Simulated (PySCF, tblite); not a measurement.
# C5H9GeNO3: geometry, infrared bands and NMR shifts

Aim: predict the infrared bands and NMR shifts of C5H9GeNO3 (`COC(=O)/C(C)=N\[C](=O)[GeH3]`).

The runs use tblite 0.8.0 and PySCF 2.14.0, with density-fitted response routines of our own; the level of theory stands in each step. All values are computed, except where a source is named. Atoms are numbered from 0 throughout.

### Step 1. The starting structure

19 atoms, charge 0, multiplicity 1; geometry from: force field or distance geometry start.

Bonds of the start (Å): C0–O1 1.40, O1–C2 1.39, C2–O3 1.25, C2–C4 1.45, C4–C5 1.48, C4–N6 1.28, N6–C7 1.42, C7–O8 1.26, C7–Ge9 1.93, C0–H10 1.10, C0–H11 1.10, C0–H12 1.13, C5–H13 1.10, C5–H14 1.13, C5–H15 1.09, Ge9–H16 1.53, Ge9–H17 1.56, Ge9–H18 1.55.

### Step 2. Relaxing the molecule with GFN2-xTB

What the job is given:

```
{"job": {"kind": "relax", "xc": "GFN2-xTB", "basis": "xTB"}, "charge": 0, "multiplicity": 1}
C     -3.017400    -0.994500    -0.183000
O     -2.167500     0.101100    -0.008100
C     -0.817000    -0.155200     0.221100
O     -0.445500    -1.344800     0.230900
C      0.070900     0.978100     0.416400
C     -0.487200     2.344700     0.361500
N      1.328800     0.843800     0.611700
C      1.953400    -0.432900     0.678600
O      1.797400    -1.244000     1.628300
Ge     3.093000    -0.993700    -0.780100
H     -2.866800    -1.377000    -1.203700
H     -2.842100    -1.782300     0.566400
H     -4.091300    -0.664400    -0.105000
H     -1.563700     2.355900     0.120800
H     -0.339300     2.814400     1.377700
H      0.049800     2.929500    -0.386800
H      2.321500    -1.629600    -1.939000
H      3.848700     0.238400    -1.363800
H      4.164500    -1.978300    -0.251400
```

Started as:

```
$ OMP_NUM_THREADS=1 python probes_run.py task.json out
```

One launch serves the whole session: the jobs run in the order shown.

Standard output:

```text
step      E/eV     max force
  0    -878.65503    4.290
  1    -878.98238    3.773
  2    -879.17814    0.850
  3    -879.22503    0.832
  4    -879.33225    0.774
  5    -879.35917    0.737
  6    -879.38966    0.491
  7    -879.40849    0.371
  8    -879.41981    0.307
  9    -879.43088    0.332
 10    -879.44347    0.389
 11    -879.45778    0.392
 12    -879.47077    0.306
 13    -879.48317    0.383
 14    -879.49246    0.325
 15    -879.49858    0.190
 16    -879.50277    0.142
 17    -879.50672    0.165
 18    -879.51121    0.208
 19    -879.51551    0.175
 20    -879.51920    0.155
 21    -879.52272    0.145
 22    -879.52649    0.181
 23    -879.53021    0.164
 24    -879.53344    0.117
 25    -879.53590    0.171
 26    -879.53813    0.150
 27    -879.54053    0.120
 28    -879.54340    0.128
 29    -879.54682    0.126
 30    -879.55062    0.165
 31    -879.55429    0.153
 32    -879.55745    0.123
 33    -879.55998    0.141
 34    -879.56171    0.114
 35    -879.56272    0.072
 36    -879.56352    0.067
 37    -879.56458    0.088
 38    -879.56610    0.112
 39    -879.56779    0.110
 40    -879.56923    0.092
 41    -879.57048    0.084
 42    -879.57199    0.109
 43    -879.57384    0.134
 44    -879.57571    0.111
 45    -879.57743    0.100
 46    -879.57931    0.099
 47    -879.58171    0.109
 48    -879.58419    0.110
 49    -879.58593    0.080
 50    -879.58716    0.077
 51    -879.58822    0.064
 52    -879.58923    0.074
 53    -879.59021    0.074
 54    -879.59100    0.057
 55    -879.59160    0.052
 56    -879.59208    0.054
 57    -879.59251    0.051
 58    -879.59293    0.049
 59    -879.59336    0.049
 60    -879.59382    0.054
 61    -879.59424    0.063
 62    -879.59456    0.039
 63    -879.59481    0.036
 64    -879.59507    0.046
 65    -879.59541    0.049
 66    -879.59581    0.055
 67    -879.59620    0.044
 68    -879.59653    0.042
 69    -879.59683    0.048
 70    -879.59715    0.057
 71    -879.59756    0.070
 72    -879.59808    0.057
 73    -879.59872    0.061
 74    -879.59951    0.064
 75    -879.60045    0.081
 76    -879.60154    0.109
 77    -879.60275    0.085
 78    -879.60401    0.094
 79    -879.60499    0.067
 80    -879.60562    0.057
 81    -879.60609    0.063
 82    -879.60673    0.068
 83    -879.60769    0.084
 84    -879.60875    0.077
 85    -879.60977    0.104
 86    -879.61068    0.076
 87    -879.61155    0.083
 88    -879.61242    0.092
 89    -879.61362    0.082
 90    -879.61434    0.090
 91    -879.61541    0.090
 92    -879.61654    0.074
 93    -879.61831    0.123
 94    -879.62013    0.145
 95    -879.62371    0.148
 96    -879.62668    0.173
 97    -879.63053    0.135
 98    -879.63269    0.200
 99    -879.63728    0.179
100    -879.64801    0.212
101    -879.65491    0.212
102    -879.65897    0.326
103    -879.66339    0.298
104    -879.66351    0.426
105    -879.67624    0.175
106    -879.68121    0.153
107    -879.68577    0.407
108    -879.69184    0.147
109    -879.69395    0.091
110    -879.69613    0.122
111    -879.69820    0.060
112    -879.69933    0.065
113    -879.70073    0.079
114    -879.70173    0.089
115    -879.70306    0.082
116    -879.70477    0.097
117    -879.70684    0.116
118    -879.70873    0.097
119    -879.71031    0.105
120    -879.71153    0.065
121    -879.71244    0.091
122    -879.71320    0.079
123    -879.71396    0.057
124    -879.71477    0.055
125    -879.71540    0.059
126    -879.71605    0.070
127    -879.71674    0.082
128    -879.71754    0.080
129    -879.71832    0.077
130    -879.71902    0.079
131    -879.71967    0.064
132    -879.72037    0.044
133    -879.72100    0.046
134    -879.72147    0.054
135    -879.72181    0.047
136    -879.72218    0.042
137    -879.72262    0.057
138    -879.72303    0.040
139    -879.72332    0.037
140    -879.72352    0.039
141    -879.72370    0.038
142    -879.72389    0.029
143    -879.72412    0.032
144    -879.72439    0.041
145    -879.72469    0.047
146    -879.72503    0.046
147    -879.72545    0.063
148    -879.72598    0.068
149    -879.72661    0.070
150    -879.72725    0.066
151    -879.72776    0.042
152    -879.72809    0.040
153    -879.72832    0.030
154    -879.72850    0.033
155    -879.72866    0.033
156    -879.72879    0.028
157    -879.72893    0.031
158    -879.72910    0.034
159    -879.72928    0.029
160    -879.72946    0.025
161    -879.72965    0.031
162    -879.72988    0.036
163    -879.73014    0.039
164    -879.73043    0.030
165    -879.73069    0.034
166    -879.73092    0.033
167    -879.73111    0.032
168    -879.73123    0.025
169    -879.73131    0.016
170    -879.73136    0.015
171    -879.73140    0.015
172    -879.73143    0.013
173    -879.73146    0.014
174    -879.73150    0.015
175    -879.73156    0.022
176    -879.73166    0.031
177    -879.73187    0.037
178    -879.73223    0.051
179    -879.73276    0.059
180    -879.73340    0.058
181    -879.73402    0.080
182    -879.73402    0.095
183    -879.73478    0.054
184    -879.73510    0.058
185    -879.73563    0.060
186    -879.73588    0.054
187    -879.73620    0.038
188    -879.73648    0.063
189    -879.73671    0.075
190    -879.73701    0.075
191    -879.73749    0.035
192    -879.73797    0.029
193    -879.73861    0.042
194    -879.73893    0.047
195    -879.73940    0.029
196    -879.73947    0.085
197    -879.73973    0.027
198    -879.73980    0.024
199    -879.73984    0.024
200    -879.73987    0.019
201    -879.73989    0.008
```

Along the way: (not every step is listed)

```
step  energy from step 0 (eV)  largest force (eV/Å)
   0                   0.0000                4.2897
   1                  -0.3274                3.7735
   2                  -0.5231                0.8498
   3                  -0.5700                0.8317
   4                  -0.6772                0.7742
   5                  -0.7041                0.7366
   6                  -0.7346                0.4910
   7                  -0.7535                0.3714
   8                  -0.7648                0.3069
  26                  -0.8831                0.1497
  44                  -0.9207                0.1110
  62                  -0.9395                0.0392
  80                  -0.9506                0.0569
  98                  -0.9777                0.2000
 116                  -1.0497                0.0974
 134                  -1.0664                0.0544
 152                  -1.0731                0.0396
 170                  -1.0763                0.0146
 188                  -1.0815                0.0629
 196                  -1.0844                0.0854
 197                  -1.0847                0.0266
 198                  -1.0848                0.0241
 199                  -1.0848                0.0243
 200                  -1.0848                0.0191
 201                  -1.0849                0.0079
```

Close pairs (by a distance rule), those that changed most:

```
   bond  before (Å)  after (Å)  change (Å)
 C7–Ge9       1.934      2.064      +0.130
  N6–C7       1.423      1.299      -0.124
  O1–C2       1.394      1.330      -0.063
  C7–O8       1.259      1.197      -0.062
Ge9–H18       1.548      1.490      -0.058
Ge9–H17       1.559      1.509      -0.050
 C5–H14       1.129      1.086      -0.044
 C0–H12       1.126      1.087      -0.039
```

The next job starts from the end point, and lists it.

### Step 3. Harmonic vibrations with GFN2-xTB

What the job is given:

```
{"job": {"kind": "ir", "xc": "GFN2-xTB", "basis": "xTB"}, "charge": 0, "multiplicity": 1}
C     -2.552957    -1.205159    -0.506439
O     -1.899187    -0.026009    -0.056346
C     -0.641910    -0.178761     0.350198
O     -0.042113    -1.250628     0.342365
C      0.076053     1.048569     0.679249
C     -0.501139     2.394139     0.414683
N      1.302077     0.882644     1.039731
C      1.987162    -0.218989     1.102918
O      2.558806    -0.825824     1.961243
Ge     2.340299    -0.950767    -0.794256
H     -2.054354    -1.598059    -1.395474
H     -2.536877    -1.970274     0.272183
H     -3.574017    -0.913683    -0.738025
H     -1.350983     2.566773     1.073514
H      0.251826     3.156587     0.588701
H     -0.861043     2.457421    -0.611249
H      1.500824    -0.295230    -1.867798
H      3.786481    -0.628994    -1.082098
H      2.201247    -2.434503    -0.780562
```

Standard output:

```text
mode    cm-1     km/mol
  1      40.0      1.30
  2      77.4      2.14
  3      86.3      0.91
  4      86.9      0.32
  5     106.6      0.67
  6     141.1      5.00
  7     167.9      1.02
  8     191.6      9.16
  9     195.7      1.78
 10     220.0      1.13
 11     283.9      7.27
 12     296.4      7.04
 13     379.4      7.51
 14     388.7     10.36
 15     439.6      9.65
 16     462.4     29.37
 17     498.0     27.76
 18     563.9    255.41
 19     596.5     21.76
 20     636.5     38.87
 21     684.8    145.11
 22     702.8    419.33
 23     810.5    189.72
 24     829.5     17.10
 25     856.0    110.59
 26     972.1     37.59
 27    1018.7      9.98
 28    1020.5     22.46
 29    1120.1      6.32
 30    1124.9    536.67
 31    1143.8     28.12
 32    1199.7     67.11
 33    1291.4    366.20
 34    1385.4     20.85
 35    1389.0     17.64
 36    1438.9     10.18
 37    1446.4      8.67
 38    1455.8     17.60
 39    1458.7      2.23
 40    1563.9     22.75
 41    1627.0    155.14
 42    1850.3    412.97
 43    1859.9    213.58
 44    1968.5    478.01
 45    2085.2    335.96
 46    2974.5     12.29
 47    2989.2     10.83
 48    3008.1      7.98
 49    3023.6      5.89
 50    3048.2      5.93
 51    3066.0      5.85
```

Which atoms move in the most intense modes:

```
cm⁻¹  km/mol                                  atoms
 564   255.4     C7 38 %, N6 14 %, O8 12 %, C4 11 %
 703   419.3  C2 30 %, H18 20 %, H16 19 %, H17 11 %
1125   536.7              N6 26 %, O1 19 %, O8 11 %
1291   366.2                       C4 43 %, C2 36 %
1850   413.0                       C7 62 %, O8 28 %
1860   213.6                     H16 65 %, H17 27 %
1968   478.0                     H17 69 %, H16 29 %
2085   336.0                               H18 92 %
```

### Step 4. Nuclear shieldings: PBE0/pcSseg-1

Settings changed since step 3:

```diff
@@ -1,2 +1,2 @@
-{"job": {"kind": "ir", "xc": "GFN2-xTB", "basis": "xTB"}, "charge": 0, "multiplicity": 1}
+{"job": {"kind": "nmr", "xc": "PBE0", "basis": "pcSseg-1"}, "charge": 0, "multiplicity": 1}
 C     -2.552957    -1.205159    -0.506439
```

Level: GIAO PBE0/pcSseg-1 NMR shielding, non-relativistic, gas phase.

Standard output:

```text
coarse grid: 76224 points
cycle   1  E = -2551.9761915201  dE =  1.206e+00  |g| = 1.421e+00  |ddm| = 4.165e+00
cycle   2  E = -2549.7237642735  dE =  2.252e+00  |g| = 3.221e+00  |ddm| = 3.263e+00
cycle   3  E = -2552.0529013163  dE = -2.329e+00  |g| = 1.016e+00  |ddm| = 3.064e+00
cycle   4  E = -2552.2694050392  dE = -2.165e-01  |g| = 1.197e-01  |ddm| = 8.240e-01
cycle   5  E = -2552.2704716603  dE = -1.067e-03  |g| = 1.189e-01  |ddm| = 1.975e-01
cycle   6  E = -2552.2729870078  dE = -2.515e-03  |g| = 3.948e-02  |ddm| = 1.153e-01
cycle   7  E = -2552.2732635519  dE = -2.765e-04  |g| = 1.593e-02  |ddm| = 4.023e-02
cycle   8  E = -2552.2733205339  dE = -5.698e-05  |g| = 3.562e-03  |ddm| = 1.614e-02
cycle   9  E = -2552.2733224617  dE = -1.928e-06  |g| = 2.347e-03  |ddm| = 4.957e-03
final grid: 162048 points
cycle  10  E = -2552.2734385339  dE =  3.372e-06  |g| = 4.927e-03  |ddm| = 5.361e-03
cycle  11  E = -2552.2734215583  dE =  1.698e-05  |g| = 1.070e-02  |ddm| = 1.032e-02
cycle  12  E = -2552.2734431256  dE = -2.157e-05  |g| = 4.955e-04  |ddm| = 7.033e-03
cycle  13  E = -2552.2734431776  dE = -5.205e-08  |g| = 9.090e-05  |ddm| = 5.057e-04
cycle  14  E = -2552.2734431799  dE = -2.281e-09  |g| = 2.537e-05  |ddm| = 1.162e-04
cycle  15  E = -2552.2734431803  dE = -3.402e-10  |g| = 1.360e-05  |ddm| = 7.052e-05
converged SCF energy = -2552.2734431803

GIAO shielding tensors (ppm)
atom      isotropic    diamagn.    paramagn.     s11        s22        s33       span
  0 C      130.431     244.602    -114.171    100.881    113.007    177.405     76.524
  1 O      145.337     401.141    -255.804    -67.417    229.875    273.554    340.971
  2 C       11.862     258.763    -246.901    -78.264     41.501     72.349    150.613
  3 O     -169.476     407.055    -576.531   -609.690   -242.942    344.203    953.893
  4 C       51.847     259.219    -207.372     -8.601     42.777    121.364    129.965
  5 C      165.674     248.241     -82.567    152.252    156.997    187.774     35.522
  6 N     -101.166     333.203    -434.368   -290.609   -153.739    140.851    431.461
  7 C       11.721     253.091    -241.369    -76.884     43.010     69.039    145.923
  8 O     -102.784     397.730    -500.514   -429.998   -184.116    305.763    735.761
  9 Ge    1500.817    2757.728   -1256.910   1325.981   1508.327   1668.143    342.162
 10 H       27.651      30.140      -2.490     23.619     26.090     33.243      9.624
 11 H       27.300      28.996      -1.696     23.905     25.029     32.965      9.060
 12 H       27.631      27.843      -0.212     23.540     26.125     33.229      9.689
 13 H       29.277      28.232       1.045     25.421     27.664     34.745      9.324
 14 H       29.288      28.140       1.148     24.764     28.133     34.967     10.202
 15 H       29.556      30.077      -0.520     25.868     28.391     34.409      8.541
 16 H       28.575      31.261      -2.686     21.860     25.986     37.879     16.019
 17 H       27.388      29.271      -1.883     21.813     22.231     38.118     16.305
 18 H       27.120      30.910      -3.790     20.887     23.264     37.210     16.322
```

Wall time 1.9 min (1 thread of Arm Neoverse N1, shared host); peak memory 1.1 GiB.

Shifts follow as δ = σ(reference) − σ, with reference shieldings (ppm) from runs at the same level and on the same kind of geometry: 1H TMS 31.72, 13C TMS 186.9, 15N NH3 267.7, 17O H2O 336.1, 73Ge GeMe4 1331. The references are single molecules in the gas phase, so shifts against H2O, NH3, PH3, H3PO4 or CFCl3 are not on the usual liquid scales and can be off by tens of ppm. Atoms listed in one row are averaged.

```
        atoms                              environment  σ (ppm)  δ (ppm)
           C7                          carbonyl carbon     11.7    175.2
           C2                    ester carbonyl carbon     11.9    175.1
           C4                               C=N carbon     51.8    135.1
           C0                methyl carbon bonded to O    130.4     56.5
           C5                            methyl carbon    165.7     21.3
H10, H11, H12  hydrogen on a methyl carbon bonded to O    27.53     4.19
H16, H17, H18      hydrogen on a germanium bonded to C    27.69     4.02
H13, H14, H15              hydrogen on a methyl carbon    29.37     2.34
           O3                    ester carbonyl oxygen   -169.5    505.6
           O8               amide-type carbonyl oxygen   -102.8    438.9
           O1                      ester alkoxy oxygen    145.3    190.7
           N6                           imine nitrogen   -101.2    368.9
          Ge9               germanium bonded to C, 3 H     1501     -170
```

The run also stored atomic charges by several schemes (e):

```
atoms  Mulliken    IAO  Hirshfeld  ESP fit
   C0     -0.03  -0.21      -0.03    -0.20
   O1     -0.46  -0.32      -0.08    -0.32
   C2      0.54   0.47       0.20     0.65
   O3     -0.44  -0.44      -0.19    -0.48
   C4     -0.02   0.11       0.09     0.27
   C5     -0.14  -0.44      -0.12    -0.48
   N6     -0.33  -0.20      -0.10    -0.44
   C7      0.26   0.28       0.11     0.56
   O8     -0.37  -0.42      -0.25    -0.44
  Ge9      0.21   0.43       0.26     0.06
```

Mayer bond orders: C0–O1 0.86, O1–C2 1.12, C2–O3 1.75, C2–C4 0.97, C4–C5 1.03, C4–N6 1.74, N6–C7 1.13, C7–O8 1.93, C7–Ge9 0.72.

### Step 5. Summary of results

```
                                                              quantity                                value
                             strongest single infrared mode (GFN2-xTB)                1125 cm⁻¹, 537 km/mol
                                          zero-point energy (GFN2-xTB)                        80.4 kcal/mol
                                13C shifts against TMS (PBE0/pcSseg-1)  175.2, 175.1, 135.1, 56.5, 21.3 ppm
1H shifts against TMS (PBE0/pcSseg-1, means over atoms taken as alike)                 4.19, 4.02, 2.34 ppm
                                17O shifts against H2O (PBE0/pcSseg-1)              505.6, 438.9, 190.7 ppm
                                15N shifts against NH3 (PBE0/pcSseg-1)                            368.9 ppm
                             73Ge shifts against GeMe4 (PBE0/pcSseg-1)                             -170 ppm
```

What this shows: The optimisation took 201 steps and gained 1.085 eV; among the close pairs (by a distance rule), C7–Ge9 changed most, from 1.934 to 2.064 Å. No mode is imaginary among the 51: a minimum at this level. The strongest single mode, at 1125 cm⁻¹, is spread over many atoms; the largest shares are those of N6, O1. Unscaled tight-binding wavenumbers are off by several per cent, some by more. Its intensities can rank the bands wrongly. The most deshielded hydrogen is H10, H11, H12 (mean) (hydrogen on a methyl carbon bonded to O), at 4.19 ppm: its carbon carries O, an electronegative neighbour. At PBE0/pcSseg-1: The widest tensor belongs to O3: span 954 ppm, with a paramagnetic part of -577 ppm. Spin-orbit coupling is left out, which matters for shieldings and couplings at and beside the heavy atoms.
